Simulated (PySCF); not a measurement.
# Tl²⁺ at other levels of theory

Aim: see what other levels and later steps give for Tl²⁺.

Program: PySCF 2.14.0. Level of theory: method and basis as typed in the scripts. These are calculated values, not measurements.

2 further runs of the same task are left out: 2 for a known fault of the program.

## Step 1: The atom

Tl²⁺: 1 atom, charge 2, spin multiplicity 2.

## Step 2: The base run

input.py

```python
from pyscf import gto, scf, mp

mol = gto.M(
    atom='Tl 0 0 0',
    basis='jorge-dzp',
    charge=2,
    spin=1,
    symmetry=True,
    verbose=4,
)
mf = scf.UHF(mol)
mf.kernel()
mp.MP2(mf).kernel()
mf.dip_moment()
print('orbital energies (hartree):', [e[max(0, n-3):n+3].round(4) for e, n in zip(mf.mo_energy, mol.nelec)])
```

On the command line:

```console
python input.py
```

The log of the run:

```text
[lines on the frontier levels of each cycle are left out]
PySCF version 2.14.0

[INPUT] verbose = 4
[INPUT] num. atoms = 1
[INPUT] num. electrons = 79
[INPUT] charge = 2
[INPUT] spin (= nelec alpha-beta = 2S) = 1
[INPUT] symmetry True subgroup None
[INPUT] Mole.unit = angstrom
[INPUT] Symbol           X                Y                Z      unit          X                Y                Z       unit  Magmom
[INPUT]  1 Tl     0.000000000000   0.000000000000   0.000000000000 AA    0.000000000000   0.000000000000   0.000000000000 Bohr   0.0

nuclear repulsion = 0
point group symmetry = SO3
symmetry origin: [0. 0. 0.]
symmetry axis x: [1. 0. 0.]
symmetry axis y: [0. 1. 0.]
symmetry axis z: [0. 0. 1.]
num. orbitals of irrep s+0 = 8
num. orbitals of irrep p-1 = 7
num. orbitals of irrep p+0 = 7
num. orbitals of irrep p+1 = 7
num. orbitals of irrep d-2 = 4
num. orbitals of irrep d-1 = 4
num. orbitals of irrep d+0 = 4
num. orbitals of irrep d+1 = 4
num. orbitals of irrep d+2 = 4
num. orbitals of irrep f-3 = 2
num. orbitals of irrep f-2 = 2
num. orbitals of irrep f-1 = 2
num. orbitals of irrep f+0 = 2
num. orbitals of irrep f+1 = 2
num. orbitals of irrep f+2 = 2
num. orbitals of irrep f+3 = 2
number of shells = 21
number of NR pGTOs = 148
number of NR cGTOs = 63
basis = jorge-dzp
ecp = {}

******** <class 'pyscf.scf.uhf_symm.SymAdaptedUHF'> ********
method = SymAdaptedUHF
initial guess = minao
damping factor = 0
level_shift factor = 0
DIIS = <class 'pyscf.scf.diis.CDIIS'>
diis_start_cycle = 1
diis_space = 8
diis_damp = 0
SCF conv_tol = 1e-09
SCF conv_tol_grad = None
SCF max_cycles = 50
direct_scf = True
direct_scf_tol = 1e-13
number electrons alpha = 40  beta = 39
Freeze 0 electrons in irreps []
    79 free electrons in irreps s+0 p-1 p+0 p+1 d-2 d-1 d+0 d+1 d+2 f-3 f-2 f-1 f+0 f+1 f+2 f+3
Set gradient conv threshold to 3.16228e-05
init E= -18102.8375688061

cycle= 1 E= -18910.3203723327  delta_E= -807  |g|= 4.03  |ddm|= 4.25
cycle= 2 E= -18910.4435051382  delta_E= -0.123  |g|=  0.5  |ddm|= 0.614
cycle= 3 E= -18910.4563078016  delta_E= -0.0128  |g|= 0.175  |ddm|= 0.282
cycle= 4 E= -18910.4578549226  delta_E= -0.00155  |g|= 0.00221  |ddm|= 0.0481
cycle= 5 E= -18910.4578580428  delta_E= -3.12e-06  |g|= 0.000592  |ddm|= 0.0106
cycle= 6 E= -18910.457858373  delta_E= -3.3e-07  |g|= 0.000138  |ddm|= 0.00471
cycle= 7 E= -18910.4578583822  delta_E= -9.18e-09  |g|= 3.41e-06  |ddm|= 0.000746
cycle= 8 E= -18910.4578583821  delta_E= 2.91e-11  |g|= 4.41e-07  |ddm|= 2.13e-05
Extra cycle  E= -18910.4578583822  delta_E= -1.82e-11  |g|= 1.27e-07  |ddm|= 3.67e-06
converged SCF energy = -18910.4578583822  <S^2> = 0.75034282  2S+1 = 2.0003428

******** <class 'pyscf.mp.ump2.UMP2'> ********
nocc = (np.int64(40), np.int64(39)), nmo = (63, 63)
E(UMP2) = -18910.8362306201  E_corr = -0.378372237924634
E(SCS-UMP2) = -18910.799339766  E_corr = -0.341481383823773
E_corr(same-spin) = -0.129883040406679
E_corr(oppo-spin) = -0.248489197517956

WARN: System has nonzero charge 2; the dipole moment is origin-dependent.
Location of origin: [0. 0. 0.]

Dipole moment(X, Y, Z, Debye):  0.00000,  0.00000,  0.00000
orbital energies (hartree): [array([-1.5414, -1.5414, -0.9014, -0.4427, -0.4427, -0.4427]), array([-1.5322, -1.5322, -1.5322, -0.5644, -0.3823, -0.3823])]
```

Run time: 2.2 s. Hardware: 1 thread, shared host.

It gives: E(SCF) = -18910.457858 Eh, 8 cycles, E(MP2) − E(SCF) = -0.37837 Eh, ⟨S²⟩ = 0.750.

No relativity is included for the heavy element.

## Step 3: Stability test

Edit 1 changes step after the SCF: mp2 → stability.

Edit input.py of step 2 so:

```diff
@@ -1,2 +1,2 @@
-from pyscf import gto, scf, mp
+from pyscf import gto, scf
 
@@ -12,3 +12,3 @@
 mf.kernel()
-mp.MP2(mf).kernel()
+mf.stability(internal=True, external=True)
 mf.dip_moment()
```

On the command line:

```console
python input.py
```

The log of the run:

```text
[lines on the frontier levels of each cycle are left out]
PySCF version 2.14.0

[INPUT] verbose = 4
[INPUT] num. atoms = 1
[INPUT] num. electrons = 79
[INPUT] charge = 2
[INPUT] spin (= nelec alpha-beta = 2S) = 1
[INPUT] symmetry True subgroup None
[INPUT] Mole.unit = angstrom
[INPUT] Symbol           X                Y                Z      unit          X                Y                Z       unit  Magmom
[INPUT]  1 Tl     0.000000000000   0.000000000000   0.000000000000 AA    0.000000000000   0.000000000000   0.000000000000 Bohr   0.0

nuclear repulsion = 0
point group symmetry = SO3
symmetry origin: [0. 0. 0.]
symmetry axis x: [1. 0. 0.]
symmetry axis y: [0. 1. 0.]
symmetry axis z: [0. 0. 1.]
num. orbitals of irrep s+0 = 8
num. orbitals of irrep p-1 = 7
num. orbitals of irrep p+0 = 7
num. orbitals of irrep p+1 = 7
num. orbitals of irrep d-2 = 4
num. orbitals of irrep d-1 = 4
num. orbitals of irrep d+0 = 4
num. orbitals of irrep d+1 = 4
num. orbitals of irrep d+2 = 4
num. orbitals of irrep f-3 = 2
num. orbitals of irrep f-2 = 2
num. orbitals of irrep f-1 = 2
num. orbitals of irrep f+0 = 2
num. orbitals of irrep f+1 = 2
num. orbitals of irrep f+2 = 2
num. orbitals of irrep f+3 = 2
number of shells = 21
number of NR pGTOs = 148
number of NR cGTOs = 63
basis = jorge-dzp
ecp = {}

******** <class 'pyscf.scf.uhf_symm.SymAdaptedUHF'> ********
method = SymAdaptedUHF
initial guess = minao
damping factor = 0
level_shift factor = 0
DIIS = <class 'pyscf.scf.diis.CDIIS'>
diis_start_cycle = 1
diis_space = 8
diis_damp = 0
SCF conv_tol = 1e-09
SCF conv_tol_grad = None
SCF max_cycles = 50
direct_scf = True
direct_scf_tol = 1e-13
number electrons alpha = 40  beta = 39
Freeze 0 electrons in irreps []
    79 free electrons in irreps s+0 p-1 p+0 p+1 d-2 d-1 d+0 d+1 d+2 f-3 f-2 f-1 f+0 f+1 f+2 f+3
Set gradient conv threshold to 3.16228e-05
init E= -18102.8375688061

cycle= 1 E= -18910.3203723327  delta_E= -807  |g|= 4.03  |ddm|= 4.25
cycle= 2 E= -18910.4435051382  delta_E= -0.123  |g|=  0.5  |ddm|= 0.614
cycle= 3 E= -18910.4563078016  delta_E= -0.0128  |g|= 0.175  |ddm|= 0.282
cycle= 4 E= -18910.4578549226  delta_E= -0.00155  |g|= 0.00221  |ddm|= 0.0481
cycle= 5 E= -18910.4578580428  delta_E= -3.12e-06  |g|= 0.000592  |ddm|= 0.0106
cycle= 6 E= -18910.457858373  delta_E= -3.3e-07  |g|= 0.000138  |ddm|= 0.00471
cycle= 7 E= -18910.4578583822  delta_E= -9.18e-09  |g|= 3.41e-06  |ddm|= 0.000746
cycle= 8 E= -18910.4578583821  delta_E= 2.91e-11  |g|= 4.41e-07  |ddm|= 2.13e-05
Extra cycle  E= -18910.4578583822  delta_E= -1.82e-11  |g|= 1.27e-07  |ddm|= 3.67e-06
converged SCF energy = -18910.4578583822  <S^2> = 0.75034282  2S+1 = 2.0003428
uhf_internal: lowest eigs of H = [1.00402898 4.07058815 5.96541857]
<class 'pyscf.scf.uhf_symm.SymAdaptedUHF'> wavefunction is stable in the internal stability analysis
uhf_real2complex: lowest eigs of H = [0.5071376  2.30489551 2.32182149]
<class 'pyscf.scf.uhf_symm.SymAdaptedUHF'> wavefunction is stable in the real -> complex stability analysis
uhf_external: lowest eigs of H = [2.03499117e-08 5.07053302e-01 2.03528513e+00]
<class 'pyscf.scf.uhf_symm.SymAdaptedUHF'> wavefunction is stable in the UHF/UKS -> GHF/GKS stability analysis

WARN: System has nonzero charge 2; the dipole moment is origin-dependent.
Location of origin: [0. 0. 0.]

Dipole moment(X, Y, Z, Debye):  0.00000,  0.00000,  0.00000
orbital energies (hartree): [array([-1.5414, -1.5414, -0.9014, -0.4427, -0.4427, -0.4427]), array([-1.5322, -1.5322, -1.5322, -0.5644, -0.3823, -0.3823])]
```

It took 2.9 s on 1 thread, shared host.

This run: E(SCF) = -18910.457858 Eh (no change), 8 cycles, ⟨S²⟩ = 0.750, internal stable; real -> complex stable; UHF/UKS -> GHF/GKS stable (within the imposed point group only).

With symmetry on, only rotations that keep the point group are tested. A lower solution that breaks the symmetry may exist.

## Step 4: RHF

Edit 2 changes SCF type: UHF → RHF.

input.py

```python
from pyscf import gto, scf, mp

mol = gto.M(
    atom='Tl 0 0 0',
    basis='jorge-dzp',
    charge=2,
    spin=1,
    symmetry=True,
    verbose=4,
)
mf = scf.RHF(mol)
mf.kernel()
mp.MP2(mf).kernel()
mf.dip_moment()
print('orbital energies (hartree):', mf.mo_energy[..., max(0, mol.nelec[1]-3):mol.nelec[0]+3].round(4))
```

On the command line:

```console
python input.py
```

The log of the run:

```text
PySCF version 2.14.0

[INPUT] verbose = 4
[INPUT] num. atoms = 1
[INPUT] num. electrons = 79
[INPUT] charge = 2
[INPUT] spin (= nelec alpha-beta = 2S) = 1
[INPUT] symmetry True subgroup None
[INPUT] Mole.unit = angstrom
[INPUT] Symbol           X                Y                Z      unit          X                Y                Z       unit  Magmom
[INPUT]  1 Tl     0.000000000000   0.000000000000   0.000000000000 AA    0.000000000000   0.000000000000   0.000000000000 Bohr   0.0

nuclear repulsion = 0
point group symmetry = SO3
symmetry origin: [0. 0. 0.]
symmetry axis x: [1. 0. 0.]
symmetry axis y: [0. 1. 0.]
symmetry axis z: [0. 0. 1.]
num. orbitals of irrep s+0 = 8
num. orbitals of irrep p-1 = 7
num. orbitals of irrep p+0 = 7
num. orbitals of irrep p+1 = 7
num. orbitals of irrep d-2 = 4
num. orbitals of irrep d-1 = 4
num. orbitals of irrep d+0 = 4
num. orbitals of irrep d+1 = 4
num. orbitals of irrep d+2 = 4
num. orbitals of irrep f-3 = 2
num. orbitals of irrep f-2 = 2
num. orbitals of irrep f-1 = 2
num. orbitals of irrep f+0 = 2
num. orbitals of irrep f+1 = 2
num. orbitals of irrep f+2 = 2
num. orbitals of irrep f+3 = 2
number of shells = 21
number of NR pGTOs = 148
number of NR cGTOs = 63
basis = jorge-dzp
ecp = {}

******** <class 'pyscf.scf.hf_symm.SymAdaptedROHF'> ********
method = SymAdaptedROHF
initial guess = minao
damping factor = 0
level_shift factor = 0
DIIS = <class 'pyscf.scf.diis.CDIIS'>
diis_start_cycle = 1
diis_space = 8
diis_damp = 0
SCF conv_tol = 1e-09
SCF conv_tol_grad = None
SCF max_cycles = 50
direct_scf = True
direct_scf_tol = 1e-13
num. doubly occ = 39  num. singly occ = 1
Freeze 0 electrons in irreps []
    79 free electrons in irreps s+0 p-1 p+0 p+1 d-2 d-1 d+0 d+1 d+2 f-3 f-2 f-1 f+0 f+1 f+2 f+3
Set gradient conv threshold to 3.16228e-05
init E= -18102.8375688061
HOMO (s+0) = -0.598535612371426  LUMO (p+1) = -0.174454612893129
cycle= 1 E= -18910.3203723327  delta_E= -807  |g|= 5.69  |ddm|= 4.25
HOMO (s+0) = -0.705092377684738  LUMO (p+1) = -0.402052622223692
cycle= 2 E= -18910.4428618224  delta_E= -0.122  |g|= 0.707  |ddm|= 0.641
HOMO (s+0) = -0.740094759272083  LUMO (p+1) = -0.416840747763786
cycle= 3 E= -18910.4558653647  delta_E= -0.013  |g|= 0.25  |ddm|= 0.361
HOMO (s+0) = -0.730193964400251  LUMO (p+1) = -0.412029496971201
cycle= 4 E= -18910.4574926486  delta_E= -0.00163  |g|= 0.00157  |ddm|= 0.0707
HOMO (s+0) = -0.72969594471977  LUMO (p+1) = -0.411704494218753
cycle= 5 E= -18910.4574929753  delta_E= -3.27e-07  |g|= 0.000275  |ddm|= 0.00216
HOMO (s+0) = -0.729704998731526  LUMO (p+1) = -0.411699457788302
cycle= 6 E= -18910.4574929843  delta_E= -8.96e-09  |g|= 2.21e-05  |ddm|= 0.00061
HOMO (s+0) = -0.729694799978128  LUMO (p+0) = -0.411692290954164
cycle= 7 E= -18910.4574929843  delta_E= -6.55e-11  |g|= 1.7e-07  |ddm|= 8.03e-05
HOMO (s+0) = -0.729694747275363  LUMO (p+0) = -0.411692251879657
Extra cycle  E= -18910.4574929844  delta_E= -6.18e-11  |g|= 4.67e-08  |ddm|= 4.79e-07
converged SCF energy = -18910.4574929844

WARN: RMP2 method does not support ROHF method. ROHF object is converted to UHF object and UMP2 method is called.

******** <class 'pyscf.mp.ump2.UMP2'> ********
nocc = (np.int64(40), np.int64(39)), nmo = (63, 63)
E(UMP2) = -18910.835936025  E_corr = -0.378443040578418
E(SCS-UMP2) = -18910.7990577384  E_corr = -0.341564753983807
E_corr(same-spin) = -0.129884878511879
E_corr(oppo-spin) = -0.248558162066539

WARN: System has nonzero charge 2; the dipole moment is origin-dependent.
Location of origin: [0. 0. 0.]

Dipole moment(X, Y, Z, Debye):  0.00000,  0.00000,  0.00000
orbital energies (hartree): [-1.5368 -1.5368 -1.5368 -0.7297 -0.4117 -0.4117 -0.4117]
```

Run time: 2.1 s. Hardware: 1 thread, shared host.

This run: E(SCF) = -18910.457493 Eh (+0.0099 eV from the base), 7 cycles, E(MP2) − E(SCF) = -0.37844 Eh.

On these ROHF orbitals the MP2 class gives a UMP2 expression without the singles term, not ROMP2.

(Continued in part 2 of 3.)
